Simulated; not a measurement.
**C3H4ClNSi: harmonic frequencies at the relaxed geometry in Python**

Wanted for C3H4ClNSi: harmonic frequencies at the relaxed geometry. SMILES: C#C[SiH](Cl)N=C.

Program: an electronic-structure code through its Python package. Level of theory: PBE0/6-31G*. These are calculated values, not measurements.

## Step 1: The system

Bond lengths: C1–C2 1.221 Å, C2–Si3 1.876 Å, Si3–Cl4 1.960 Å, Si3–N5 1.746 Å, N5–C6 1.311 Å, C1–H7 1.042 Å, Si3–H8 1.520 Å, C6–H9 1.115 Å, C6–H10 1.098 Å. Angles: C1–C2–Si3 177.9°, C2–C1–H7 174.6°, C2–Si3–Cl4 111.3°, C2–Si3–N5 110.3°, C2–Si3–H8 111.2°, Cl4–Si3–N5 110.1°, Cl4–Si3–H8 108.2°, N5–Si3–H8 105.6°, Si3–N5–C6 116.1°, N5–C6–H9 125.9°, N5–C6–H10 119.9°, H9–C6–H10 114.1°.

The script reads c3h4clnsi.xyz:

```xyz
10

C    -0.45010   -2.05310    1.51410
C    -0.17330   -1.39120    0.52630
Si    0.30800   -0.41460   -1.00200
Cl   -1.23040   -0.13770   -2.18370
N     0.99770    1.12330   -0.54510
C     0.21930    1.92250    0.14320
H    -0.76240   -2.55810    2.37080
H     1.39180   -1.12910   -1.79210
H    -0.81410    1.68940    0.49150
H     0.59650    2.89750    0.47970
```

## Step 2: The code

Contents of freq.py:

```python
import itertools

import dft
from ase.data import atomic_numbers, covalent_radii
import numpy as np

molecule = dft.Crystal.molecule_from_extxyz('c3h4clnsi.xyz')

base = (
    molecule.calculation()
    .basis(gaussian='6-31G*')
    .functional('PBE0')
    .scf(lower_state_search='light')
)
symbols = [site.symbol for site in molecule.cartesian_sites]
start = np.array([site.position_ang for site in molecule.cartesian_sites], dtype=float)
data = base.relax(force_tolerance=0.003).run().report
end = np.array(data['positions_ang'])

radius = [covalent_radii[atomic_numbers[s]] for s in symbols]
span = lambda where, i, j: np.linalg.norm(where[i] - where[j])
bonded = [(i, j) for i, j in itertools.combinations(range(len(symbols)), 2) if min(span(start, i, j), span(end, i, j)) < 1.2 * (radius[i] + radius[j])]
print('pair        before    after (A)')
for i, j in bonded:
    print(f'{symbols[i]}{i}-{symbols[j]}{j}'.ljust(10), f'{span(start, i, j):8.4f} {span(end, i, j):8.4f}')

minimum = dft.Crystal.molecule()
for symbol, place in zip(symbols, end):
    minimum = minimum.atom(symbol, place.tolist())
vibrating = (
    minimum.calculation()
    .basis(gaussian='6-31G*')
    .functional('PBE0')
    .scf(lower_state_search='light')
    .phonons(temperatures=(200, 600, 100))
)
vib = vibrating.run().report['vibrations']
sums = vib['harmonic_sums']
modes = [m['omega_inv_cm'] for m in sums['modes_at_gamma'] if m['rigid_motion'] == 'no']
print('frequencies (1/cm):', ' '.join(f'{w:.0f}' for w in modes))
print('imaginary modes:', sum(w < 0 for w in modes), ' zero-point energy:', round(sums['zero_point_energy_ev'], 4), 'eV')
print('T (K)   F_vib (eV)   S_vib (meV/K)   C_vib (meV/K)')
for row in zip(sums['temperatures_k'], sums['vibrational_free_energy_ev'], vib['entropy_ev_per_k'], vib['heat_capacity_ev_per_k']):
    print(f'{row[0]:6.1f} {row[1]:11.4f} {1000 * row[2]:13.4f} {1000 * row[3]:15.4f}')
```

## Step 3: The calls as engine input

The package turns the script's settings into the engine's input (first run):

```yaml
crystal:
  periodic: [false, false, false]
  atoms:
    - { symbol: C, position_ang: [-0.4501, -2.0531, 1.5141] }
    - { symbol: C, position_ang: [-0.1733, -1.3912, 0.5263] }
    - { symbol: Si, position_ang: [0.308, -0.4146, -1.002] }
    - { symbol: Cl, position_ang: [-1.2304, -0.1377, -2.1837] }
    - { symbol: "N", position_ang: [0.9977, 1.1233, -0.5451] }
    - { symbol: C, position_ang: [0.2193, 1.9225, 0.1432] }
    - { symbol: H, position_ang: [-0.7624, -2.5581, 2.3708] }
    - { symbol: H, position_ang: [1.3918, -1.1291, -1.7921] }
    - { symbol: H, position_ang: [-0.8141, 1.6894, 0.4915] }
    - { symbol: H, position_ang: [0.5965, 2.8975, 0.4797] }
basis:
  gaussian:
    orbitals: "6-31G*"
hamiltonian:
  xc: pbe0
scf:
  lower_state_search: light
relax:
  f_tol: 0.003
```

## Step 4: Launch

Launch:

```sh
$ python freq.py
```

Standard output:

```text
pair        before    after (A)
C0-C1        1.2209   1.2130
C0-H6        1.0423   1.0692
C1-Si2       1.8765   1.8142
Si2-Cl3      1.9595   2.0766
Si2-N4       1.7463   1.7324
Si2-H7       1.5197   1.4771
N4-C5        1.3109   1.2644
C5-H8        1.1152   1.1008
C5-H9        1.0982   1.0966
frequencies (1/cm): 89 121 142 196 319 346 373 512 576 668 706 707 746 823 852 1136 1232 1547 1790 2185 2328 3044 3135 3496
imaginary modes: 0  zero-point energy: 1.6781 eV
T (K)   F_vib (eV)   S_vib (meV/K)   C_vib (meV/K)
 200.0      1.6375        0.4941          0.6041
 300.0      1.5732        0.7892          0.8578
 400.0      1.4803        1.0634          1.0484
 500.0      1.3613        1.3135          1.1927
 600.0      1.2184        1.5415          1.3070
```

Wall time 5.8 min (1 thread of Arm Neoverse V2, shared host); peak memory 0.32 GiB.

## Step 5: Inputs of later runs

The engine's inputs for the other runs:

Run 2, against run 1:

```diff
@@ -4,10 +4,10 @@
-    - { symbol: C, position_ang: [-0.4501, -2.0531, 1.5141] }
-    - { symbol: C, position_ang: [-0.1733, -1.3912, 0.5263] }
-    - { symbol: Si, position_ang: [0.308, -0.4146, -1.002] }
-    - { symbol: Cl, position_ang: [-1.2304, -0.1377, -2.1837] }
-    - { symbol: "N", position_ang: [0.9977, 1.1233, -0.5451] }
-    - { symbol: C, position_ang: [0.2193, 1.9225, 0.1432] }
-    - { symbol: H, position_ang: [-0.7624, -2.5581, 2.3708] }
-    - { symbol: H, position_ang: [1.3918, -1.1291, -1.7921] }
-    - { symbol: H, position_ang: [-0.8141, 1.6894, 0.4915] }
-    - { symbol: H, position_ang: [0.5965, 2.8975, 0.4797] }
+    - { symbol: C, position_ang: [-0.38699705695460057, -2.4426088645704924, 1.470147024285043] }
+    - { symbol: C, position_ang: [-0.1413272681962624, -1.6242041258617828, 0.6091521811306848] }
+    - { symbol: Si, position_ang: [0.2291543669675655, -0.4225918595437446, -0.6985432133029651] }
+    - { symbol: Cl, position_ang: [-1.4897451262712043, -0.12534268459327555, -1.8252644058694898] }
+    - { symbol: "N", position_ang: [0.8091558261655071, 1.0364778734591917, 0.0334333759764775] }
+    - { symbol: C, position_ang: [0.2822844460486326, 2.182763788573253, -0.05089821077021559] }
+    - { symbol: H, position_ang: [-0.6018782724696309, -3.1626317584213774, 2.230771237971111] }
+    - { symbol: H, position_ang: [1.271827674056603, -0.9334004110315756, -1.611710323553662] }
+    - { symbol: H, position_ang: [-0.6412706377346048, 2.404379923134842, -0.6074754781552435] }
+    - { symbol: H, position_ang: [0.7517960483879946, 3.0360581188549602, 0.4530878122882599] }
@@ -21,2 +21,5 @@
-relax:
-  f_tol: 0.003
+phonons:
+  temperatures:
+    t_min: 200.0
+    t_max: 600.0
+    t_step: 100.0
```

## Step 6: Run by run

One row for each of the 2 runs:

```csv
run,kind of run,energy from run 2 (eV),SCF cycles in all,CPU time (s)
1,relaxation,0.0000,203,140
2,phonons,0.0000,377,210
```

## Step 7: Path of the relaxation of run 1

The steps of the relaxation:

| step | E - E(step 1) (eV) | largest force component (eV/Å) |
| --- | --- | --- |
| 1 | 0.0000 | 2.4183 |
| 2 | -0.1452 | 1.6879 |
| 3 | -0.2576 | 0.7834 |
| 4 | -0.2849 | 0.5559 |
| 5 | -0.2848 | 0.3341 |
| 6 | -0.2976 | 0.0872 |
| 7 | -0.2994 | 0.0836 |
| 8 | -0.3084 | 0.2229 |
| 9 | -0.3233 | 0.6945 |
| 10 | -0.3211 | 1.0272 |
| 11 | -0.3431 | 0.4998 |
| 12 | -0.3599 | 0.3906 |
| 13 | -0.3825 | 0.1393 |
| 14 | -0.4029 | 0.2230 |
| 15 | -0.4065 | 0.6126 |
| 16 | -0.3953 | 0.5830 |
| 17 | -0.3863 | 0.9221 |
| 18 | -0.4218 | 0.2778 |
| 19 | -0.4227 | 0.3417 |
| 20 | -0.4259 | 0.0522 |
| 21 | -0.4262 | 0.0260 |
| 22 | -0.4261 | 0.0370 |
| 23 | -0.4264 | 0.0129 |
| 24 | -0.4265 | 0.0082 |
| 25 | -0.4265 | 0.0174 |
| 26 | -0.4266 | 0.0023 |

Step 1 is the start. Steps 5, 10, 16, 17, 22, 25 were tried and not accepted.

Before: Bond lengths: C1–C2 1.221 Å, C2–Si3 1.876 Å, Si3–Cl4 1.960 Å, Si3–N5 1.746 Å, N5–C6 1.311 Å, C1–H7 1.042 Å, Si3–H8 1.520 Å, C6–H9 1.115 Å, C6–H10 1.098 Å. Angles: C1–C2–Si3 177.9°, C2–C1–H7 174.6°, C2–Si3–Cl4 111.3°, C2–Si3–N5 110.3°, C2–Si3–H8 111.2°, Cl4–Si3–N5 110.1°, Cl4–Si3–H8 108.2°, N5–Si3–H8 105.6°, Si3–N5–C6 116.1°, N5–C6–H9 125.9°, N5–C6–H10 119.9°, H9–C6–H10 114.1°.

After: Bond lengths: C1–C2 1.213 Å, C2–Si3 1.814 Å, Si3–Cl4 2.077 Å, Si3–N5 1.732 Å, N5–C6 1.264 Å, C1–H7 1.069 Å, Si3–H8 1.477 Å, C6–H9 1.101 Å, C6–H10 1.097 Å. Angles: C1–C2–Si3 179.0°, C2–C1–H7 179.9°, C2–Si3–Cl4 108.5°, C2–Si3–N5 108.8°, C2–Si3–H8 111.1°, Cl4–Si3–N5 112.7°, Cl4–Si3–H8 107.4°, N5–Si3–H8 108.4°, Si3–N5–C6 126.6°, N5–C6–H9 124.5°, N5–C6–H10 119.8°, H9–C6–H10 115.8°.

## Step 8: Vibrations

Frequencies (cm⁻¹; negative: imaginary): 89, 121, 142, 196, 319, 346, 373, 512, 576, 668, 706, 707, 746, 823, 852, 1136, 1232, 1547, 1790, 2185, 2328, 3044, 3135, 3496.

## Step 9: Summary of results

| quantity | value |
| --- | --- |
| runs compared | 2 |
| moves of the relaxation of run 1 | 19 |
| energy gained in run 1 | 0.427 eV |
| last largest force component of run 1 | 0.0023 eV/Å |
| highest frequency | 3496 cm⁻¹ |
| imaginary modes | 0 |
| zero-point energy | 1.678 eV |

**Reading.** Run 1: After 19 moves the largest shift is 1.322 Å, of atom 9 (H). So large a move can change the bonding: the results belong to the relaxed structure. All frequencies are real, so the geometry is a minimum. The values are harmonic; measured fundamentals also hold anharmonic shifts, mostly downward for stretches. Caveats:
- The frequencies are harmonic and unscaled, in a modest basis.
- The result belongs to the one conformer reached from this start, and soft torsions count as harmonic oscillators.
